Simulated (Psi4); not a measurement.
# CH4BeO (BeMe(OH)) at 5 levels

Wanted: a comparison of 5 runs (B3LYP/6-31G*, BP86/aug-cc-pVDZ, GAM/aug-pcseg-2, A-CCSD(T)/3-21G, CCSD(T)/pcseg-1) of CH4BeO (BeMe(OH)). 

The results are computed with Psi4 1.11.

3 further runs of the same task are left out: 3 set aside as unsound or not needed.

### 1 The molecule

CH4BeO: 7 atoms, total charge 0, spin state singlet. SMILES: `[CH3][Be][OH]`. The shape comes from GFN2-xTB, which is rough for such elements, and wasn't checked as a minimum.

Bond lengths: Be1–C2 1.729 Å, Be1–O6 1.373 Å, C2–H3 1.088 Å, C2–H4 1.087 Å, C2–H5 1.087 Å, O6–H7 0.941 Å. Angles: C2–Be1–O6 175.7°, Be1–C2–H3 113.0°, Be1–C2–H4 112.4°, Be1–C2–H5 115.5°, Be1–O6–H7 170.7°, H3–C2–H4 105.0°, H3–C2–H5 105.0°, H4–C2–H5 105.1°.

### 2 The energy at B3LYP/6-31G(d) (spherical functions) (run 1)

Contents of input.inp:

```
memory 1600 mb

molecule {
  Be    -0.006280    -0.015230    -0.652640
  C     -0.078510     0.117290     1.069890
  H      0.901910     0.084180     1.539690
  H     -0.636430    -0.696800     1.525740
  H     -0.541080     1.024400     1.449840
  O      0.080980    -0.219140    -2.007930
  H      0.279410    -0.294690    -2.924590
  symmetry c1
}

set {
  basis 6-31G*
  puream true
  e_convergence 1e-09
  d_convergence 1e-08
  scf_type pk
  dft_radial_points 99
  dft_spherical_points 590
}

result, w = energy('b3lyp', return_wfn=True)
oeprop(w, 'LOWDIN_CHARGES', 'QUADRUPOLE', 'WIBERG_LOWDIN_INDICES', title='B3LYP')
print_variables()
```

Started as:

```sh
psi4 -i input.inp -o input.out -n 1
```

input.out:

```text
[...]
  Running in c1 symmetry.
[...]
  Nuclear repulsion =   50.224542105383094
[...]
  Multiplicity = 1
[...]
  Nalpha       = 11
  Nbeta        = 11
[...]
    Number of basis functions: 50
[...]
   @RKS iter   1:  -130.10650486255699   -3.28026e-01   1.98930e-02 ADIIS/DIIS
[...]
   @RKS iter  10:  -130.54607251920012   -4.54747e-13   5.61376e-09 DIIS
[...]
    Orbital Energies [Eh]
    ---------------------
    Doubly Occupied:
       1A    -19.123140     2A    -10.124194     3A     -3.986747
       4A     -0.974416     5A     -0.655205     6A     -0.534747
       7A     -0.367761     8A     -0.367344     9A     -0.322542
      10A     -0.321937    11A     -0.286150
[...]
  @RKS Final Energy:  -130.54607251920012
   => Energetics <=
    Nuclear Repulsion Energy =             50.2245421053830938
    One-Electron Energy =                -276.6560270304800042
    Two-Electron Energy =                 110.8428441969775520
    DFT Exchange-Correlation Energy =     -14.9574317910807419
    Empirical Dispersion Energy =           0.0000000000000000
    VV10 Nonlocal Energy =                  0.0000000000000000
    Total Energy =                       -130.5460725192001235
[...]
 Multipole Moments:
 ------------------------------------------------------------------------------------
     Multipole            Electronic (a.u.)      Nuclear  (a.u.)        Total (a.u.)
 ------------------------------------------------------------------------------------
 L = 1.  Multiply by 2.5417464519 to convert [e a0] to [Debye]
 Dipole X            :          0.1340863           -0.0105161            0.1235702
 Dipole Y            :         -0.2781227            0.2676268           -0.0104959
 Dipole Z            :         -4.3090641            3.7119995           -0.5970647
 Magnitude           :                                                    0.6098082
 L = 2.  Multiply by 1.3450342976 to convert [e a0^2] to [Debye ang]
 Quadrupole XX       :        -19.2392185            5.9916318          -13.2475867
 Quadrupole XY       :          1.0323944           -1.0966282           -0.0642338
[...]
```

It took 4.8 s on 1 thread of AMD EPYC 9R45 (Zen 5), shared host; peak memory 0.73 GiB.

### 3 A single-point energy at BP86/aug-cc-pVDZ (run 2)

Contents of ch4beo.dat:

```
memory 1600 MB

molecule system {
  0 1
  Be
  C 1 1.729129
  H 2 1.087673 1 112.97295
  H 2 1.087114 3 104.99244 1 122.87406
  H 2 1.086822 4 105.07017 3 -110.41227
  O 1 1.373319 4 151.89134 2 173.00053
  H 6 0.940929 4 167.82618 2 144.64723
  symmetry c1
  no_reorient
  no_com
}

set {
  basis                aug-cc-pVDZ
  puream               true
  e_convergence        1e-09
  d_convergence        1e-08
  scf_type             pk
  dft_radial_points    99
  dft_spherical_points 590
}

energy_value, wavefunction = energy('bp86', return_wfn=True)
oeprop(wavefunction, 'MULLIKEN_CHARGES', 'MAYER_INDICES', 'QUADRUPOLE', title='BP86')
```

Started as:

```sh
psi4 -n 1 ch4beo.dat ch4beo.out
```

ch4beo.out:

```text
[...]
  Running in c1 symmetry.
[...]
  Nuclear repulsion =   50.224541426276851
[...]
  Multiplicity = 1
[...]
  Nalpha       = 11
  Nbeta        = 11
[...]
    Number of basis functions: 105
[...]
   @RKS iter   1:  -129.77329002146732   -9.54792e-02   1.24820e-02 DIIS/ADIIS
[...]
   @RKS iter  12:  -130.55503658795678   -1.87583e-12   1.71880e-09 DIIS
[...]
    Orbital Energies [Eh]
    ---------------------
    Doubly Occupied:
       1A    -18.782497     2A     -9.868282     3A     -3.822253
       4A     -0.904425     5A     -0.601385     6A     -0.493743
       7A     -0.334245     8A     -0.333825     9A     -0.292076
      10A     -0.291529    11A     -0.261663
[...]
  @RKS Final Energy:  -130.55503658795678
   => Energetics <=
    Nuclear Repulsion Energy =             50.2245414262768506
    One-Electron Energy =                -276.3646598825233696
    Two-Electron Energy =                 114.0119185795902581
    DFT Exchange-Correlation Energy =     -18.4268367113005240
    Empirical Dispersion Energy =           0.0000000000000000
    VV10 Nonlocal Energy =                  0.0000000000000000
    Total Energy =                       -130.5550365879567778
[...]
 Multipole Moments:
 ------------------------------------------------------------------------------------
     Multipole            Electronic (a.u.)      Nuclear  (a.u.)        Total (a.u.)
 ------------------------------------------------------------------------------------
 L = 1.  Multiply by 2.5417464519 to convert [e a0] to [Debye]
 Dipole X            :          0.0542286           -0.0078594            0.0463692
 Dipole Y            :          0.0656047           -0.1458424           -0.0802377
 Dipole Z            :         -4.2208311            3.7187823           -0.5020488
 Magnitude           :                                                    0.5105303
 L = 2.  Multiply by 1.3450342976 to convert [e a0^2] to [Debye ang]
 Quadrupole XX       :        -19.3279798            5.4784461          -13.8495337
 Quadrupole XY       :         -0.0802011            0.0879180            0.0077169
[...]
  Mulliken Charges: (a.u.)
   Center  Symbol    Alpha    Beta     Spin     Total
       1    BE     1.94121  1.94121  0.00000  0.11757
       2     C     2.48922  2.48922  0.00000  1.02156
       3     H     0.67940  0.67940  0.00000 -0.35881
       4     H     0.66957  0.66957  0.00000 -0.33914
       5     H     0.68164  0.68164  0.00000 -0.36328
       6     O     4.08369  4.08369  0.00000 -0.16738
       7     H     0.45526  0.45526  0.00000  0.08947
   Total alpha = 11.00000, Total beta = 11.00000, Total charge = -0.00000
  Mayer Bond Indices:
[...]
```

Wall time 13 s (1 thread of AMD EPYC 9R45 (Zen 5), shared host); peak memory 0.68 GiB.

Runs 3 to 4 aren't shown in full; the table further down has their settings and results.

### 4 The energy at CCSD(T)/pcseg-1 (run 5)

Contents of job.dat:

```
memory 1.6 GB

molecule {
  Be    -0.006280    -0.015230    -0.652640
  C     -0.078510     0.117290     1.069890
  H      0.901910     0.084180     1.539690
  H     -0.636430    -0.696800     1.525740
  H     -0.541080     1.024400     1.449840
  O      0.080980    -0.219140    -2.007930
  H      0.279410    -0.294690    -2.924590
  units angstrom
  symmetry c1
}

set {
  puream true
  e_convergence 1e-09
  d_convergence 1e-08
  scf_type pk
  num_frozen_docc 2
}

energy('ccsd(t)/pcseg-1')
```

Started as:

```sh
psi4 job.dat job.out -n 1
```

job.out:

```text
[...]
  Running in c1 symmetry.
[...]
  Nuclear repulsion =   50.224542105383094
[...]
  Multiplicity = 1
[...]
  Nalpha       = 11
  Nbeta        = 11
[...]
    Number of basis functions: 57
[...]
   @RHF iter   1:  -129.52642221442466   -9.85570e-01   1.14132e-02 ADIIS/DIIS
[...]
   @RHF iter  10:  -129.71672103525285   -1.31877e-11   8.41424e-09 DIIS
[...]
    Orbital Energies [Eh]
    ---------------------
    Doubly Occupied:
       1A    -20.518450     2A    -11.167976     3A     -4.652145
       4A     -1.315571     5A     -0.904810     6A     -0.730262
       7A     -0.524914     8A     -0.524503     9A     -0.504360
      10A     -0.503628    11A     -0.429853
[...]
  @RHF Final Energy:  -129.71672103525285
   => Energetics <=
    Nuclear Repulsion Energy =             50.2245421053830938
    One-Electron Energy =                -276.3295835381107395
    Two-Electron Energy =                  96.3883203974748142
    Total Energy =                       -129.7167210352528457
[...]
 Multipole Moments:
 ------------------------------------------------------------------------------------
     Multipole            Electronic (a.u.)      Nuclear  (a.u.)        Total (a.u.)
 ------------------------------------------------------------------------------------
 L = 1.  Multiply by 2.5417464519 to convert [e a0] to [Debye]
 Dipole X            :          0.1313447           -0.0105161            0.1208287
 Dipole Y            :         -0.2401498            0.2676268            0.0274770
 Dipole Z            :         -4.2117946            3.7119995           -0.4997952
 Magnitude           :                                                    0.5149269
[...]
      * MP2 total energy                      = -130.089447977153952
[...]
      * CCSD total energy                     = -130.111895571171914
[...]
      * CCSD(T) total energy                  = -130.119633415809574
[...]
```

Wall time 5.7 s (1 thread of AMD EPYC 9R45 (Zen 5), shared host); peak memory 0.27 GiB.

### 5 All runs side by side

| run | level | integrals | integral approximation | energy (Eh) | dipole moment (D) | HOMO energy (eV) | LUMO energy (eV) | wall time |
| --- | --- | --- | --- | --- | --- | --- | --- | --- |
| 1 | B3LYP/6-31G* (spherical functions) | pk | none | -130.546073 | 1.55 | -7.79 | 1.30 | 4.8 s |
| 2 | BP86/aug-cc-pVDZ | pk | none | -130.555037 | 1.30 | -7.12 | -0.78 | 13 s |
| 3 | GAM/aug-pcseg-2 (density fitting) | df | program's default | -130.627019 | 1.21 | -6.93 | -0.63 | 8.7 s |
| 4 | A-CCSD(T)/3-21G (density fitting) | df | program's default | -129.319018 | – | -11.43 | 4.83 | 3.9 s |
| 5 | CCSD(T)/pcseg-1 | pk | none | -130.119633 | – | -11.70 | 3.31 | 5.7 s |

### 6 What came out

| quantity | value |
| --- | --- |
| run 5: total energy | -130.11963 Eh |
| run 5: HOMO energy (Hartree–Fock orbitals) | -11.70 eV |
| run 5: LUMO energy (Hartree–Fock orbitals) | 3.31 eV |
| run 5: HOMO–LUMO gap (Hartree–Fock orbitals) | 15.01 eV |
| run 5: correlation energy (2 core orbitals frozen) | -402.9 mEh |
| run 5: (T) correction | -7.74 mEh |
| run 5: T1 diagnostic | 0.011 |

In words: Over runs 1, 2, 3 the dipole moment (its size) runs from 1.21 D (GAM/aug-pcseg-2) to 1.55 D (B3LYP/6-31G*). The two ends differ in method and basis. Over runs 1, 2, 3 the HOMO–LUMO gap runs from 6.30 eV (GAM/aug-pcseg-2) to 9.09 eV (B3LYP/6-31G*). Totals of different functionals can't be ranked against each other. All runs together took 36 s, the longest 13 s.
